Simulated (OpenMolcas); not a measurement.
# AgH (SMILES [AgH]) at B3P86/def2-TZVP (RICD fitting, core potential, fitting threshold 1e-05)

What is the energy change on altering one bond length of AgH at B3P86/def2-TZVP (RICD fitting, core potential, fitting threshold 1e-05)? 

Program for the calculation: OpenMolcas 26.06.

**1. The structure to begin with**

AgH has 2 atoms, charge 0, and is taken as a singlet. SMILES: `[AgH]`. The bond length is the measured one.

Bond lengths: Ag1–H2 1.618 Å.

**2. A single-point energy at B3P86/def2-TZVP (RICD fitting, core potential, fitting threshold 1e-05)**

coord.xyz

```xyz
2

Ag     0.000000     0.000000     0.000000
H      0.000000     0.000000     1.618100
```

job.inp

```
&GATEWAY
BASLIB=$CurrDir
COORD=coord.xyz
BASIS=def2-TZVP
GROUP=NoSym
RICD
CDTHRESHOLD=1e-05
&SEWARD
&SCF
KSDFT=HYB_GGA_XC_B3P86
PRORBITALS=0
```

The basis set def2-TZVP is read from a file made from the Basis Set Exchange's data (not shown).

Started as:

```
$ export MOLCAS_MEM=1860
$ pymolcas job.inp > job.log
```

Output:

```text
--- Start Module: gateway ---

                                              &GATEWAY

                       available to each process: 1.9 GB of memory, 1 thread

 Basis Set     1 Label: AG.DEF2-TZVP
 Basis set is read from library:.
 basistype.tbl is not found

 Basis Set     2 Label: H.DEF2-TZVP
 Basis set is read from library:.
 basistype.tbl is not found

++    Symmetry information:
      ---------------------

                    Character Table for C1

                             E
                    a        1  x, y, xy, Rz, z, xz, Ry, yz, Rx, I
--

++    Basis set information:
      ----------------------

      Basis set label: AG.DEF2-TZVP....ECP.....

      Electronic valence basis set:
      ------------------
      Associated Effective Charge  19.000000 au
      Associated Actual Charge     47.000000 au
      Nuclear Model: Point charge

[... 97 lines left out ...]
      Nuclear repulsion energy =    6.21368704
[... 65 lines left out ...]
++ Convergence information
                                   [...]      iterations: Energy and convergence statistics
[... 16 lines left out ...]
       Convergence after  12 Iterations
[... 3 lines left out ...]
 *                                             SCF/KS-DFT Program, Final results                                             *
 *                                                       Final Results                                                       *
[... 21 lines left out ...]
                AG1     H2
      Total   18.9157  1.0843

      N-E      0.0843 -0.0843

      Total electronic charge=   20.000000

      Total            charge=   -0.000000
--

++    Molecular properties:
      ---------------------

      Charge (e):
                      =   -0.0000
      Dipole Moment (debye):
      Origin of the operator (angstrom)=    0.0000    0.0000    0.0151
                   X=  7.5719E-19               Y=  1.7705E-16               Z= -2.7415E+00           Total=  2.7415E+00
      Quadrupole Moment (debye*angstrom):
      Origin of the operator (angstrom)=    0.0000    0.0000    0.0151
                  XX= -2.1059E+01              XY=  1.5184E-15              XZ=  1.2918E-16              YY= -2.1059E+01
                  YZ= -6.2595E-16              ZZ= -2.1123E+01
      In traceless form (debye*angstrom)
                  XX=  3.1747E-02              XY=  2.2776E-15              XZ=  1.9378E-16              YY=  3.1747E-02
                  YZ= -9.3893E-16              ZZ= -6.3494E-02
--

--- Stop Module: scf /rc=_RC_ALL_IS_WELL_ ---
--- Module scf spent 1 second ---

.##################.
.# Happy landing! #.
.##################.

    Timing: Wall=2.37 User=1.99 System=0.34
```

It took 2.5 s on 1 thread of Arm Neoverse V2, shared host; peak memory 0.095 GiB.

**3. The distorted shape, same level**

coord.xyz

```xyz
2

Ag     0.000000     0.000000     0.161800
H      0.000000     0.000000     1.618100
```

job.inp

```
&GATEWAY
BasLib
$CurrDir
Coord
coord.xyz
Basis
def2-TZVP
Group
NoSym
RICD
CDThreshold
1e-05
&SEWARD
&SCF
KSDFT
HYB_GGA_XC_B3P86
PrOrbitals
0
```

The basis set def2-TZVP is read from a file made from the Basis Set Exchange's data (not shown).

Started as:

```
$ export MOLCAS_MEM=1860
$ pymolcas job.inp > job.log
```

Output:

```text
--- Start Module: gateway ---

                                              &GATEWAY

                       available to each process: 1.9 GB of memory, 1 thread

 Basis Set     1 Label: AG.DEF2-TZVP
 Basis set is read from library:.
 basistype.tbl is not found

 Basis Set     2 Label: H.DEF2-TZVP
 Basis set is read from library:.
 basistype.tbl is not found

++    Symmetry information:
      ---------------------

                    Character Table for C1

                             E
                    a        1  x, y, xy, Rz, z, xz, Ry, yz, Rx, I
--

++    Basis set information:
      ----------------------

      Basis set label: AG.DEF2-TZVP....ECP.....

      Electronic valence basis set:
      ------------------
      Associated Effective Charge  19.000000 au
      Associated Actual Charge     47.000000 au
      Nuclear Model: Point charge

[... 97 lines left out ...]
      Nuclear repulsion energy =    6.90404930
[... 65 lines left out ...]
++ Convergence information
                                   [...]      iterations: Energy and convergence statistics
[... 16 lines left out ...]
       Convergence after  12 Iterations
[... 3 lines left out ...]
 *                                             SCF/KS-DFT Program, Final results                                             *
 *                                                       Final Results                                                       *
[... 21 lines left out ...]
                AG1     H2
      Total   18.9233  1.0767

      N-E      0.0767 -0.0767

      Total electronic charge=   20.000000

      Total            charge=   -0.000000
--

++    Molecular properties:
      ---------------------

      Charge (e):
                      =   -0.0000
      Dipole Moment (debye):
      Origin of the operator (angstrom)=    0.0000    0.0000    0.1754
                   X= -6.3587E-16               Y=  4.8333E-16               Z= -2.5418E+00           Total=  2.5418E+00
      Quadrupole Moment (debye*angstrom):
      Origin of the operator (angstrom)=    0.0000    0.0000    0.1754
                  XX= -2.1245E+01              XY=  3.1860E-15              XZ= -1.7897E-16              YY= -2.1245E+01
                  YZ= -1.3759E-15              ZZ= -2.0613E+01
      In traceless form (debye*angstrom)
                  XX= -3.1613E-01              XY=  4.7791E-15              XZ= -2.6845E-16              YY= -3.1613E-01
                  YZ= -2.0638E-15              ZZ=  6.3226E-01
--

--- Stop Module: scf /rc=_RC_ALL_IS_WELL_ ---
--- Module scf spent 1 second ---

.##################.
.# Happy landing! #.
.##################.

    Timing: Wall=2.37 User=1.99 System=0.33
```

Wall time 2.5 s (1 thread of Arm Neoverse V2, shared host); peak memory 0.095 GiB.

**4. Summary of results**

At B3P86/def2-TZVP (RICD fitting, core potential, fitting threshold 1e-05):

| quantity | value |
| --- | --- |
| first shape: total energy | -147.73703 Eh |
| first shape: dipole moment | 2.74 D |
| first shape: HOMO energy | -6.91 eV |
| first shape: LUMO energy | -2.45 eV |
| first shape: HOMO–LUMO gap | 4.46 eV |
| distorted shape: total energy | -147.73030 Eh |
| distorted shape: dipole moment | 2.54 D |
| distorted shape: HOMO energy | -6.86 eV |
| distorted shape: LUMO energy | -2.25 eV |
| distorted shape: HOMO–LUMO gap | 4.61 eV |
| energy change with the Ag1–H2 bond shortened from 1.618 to 1.456 Å | 0.183 eV |

What this shows: With the Ag1–H2 bond shortened from 1.618 to 1.456 Å the energy rises by 0.18 eV (4.2 kcal/mol). The first shape isn't relaxed at this level, so the change isn't measured from a minimum.
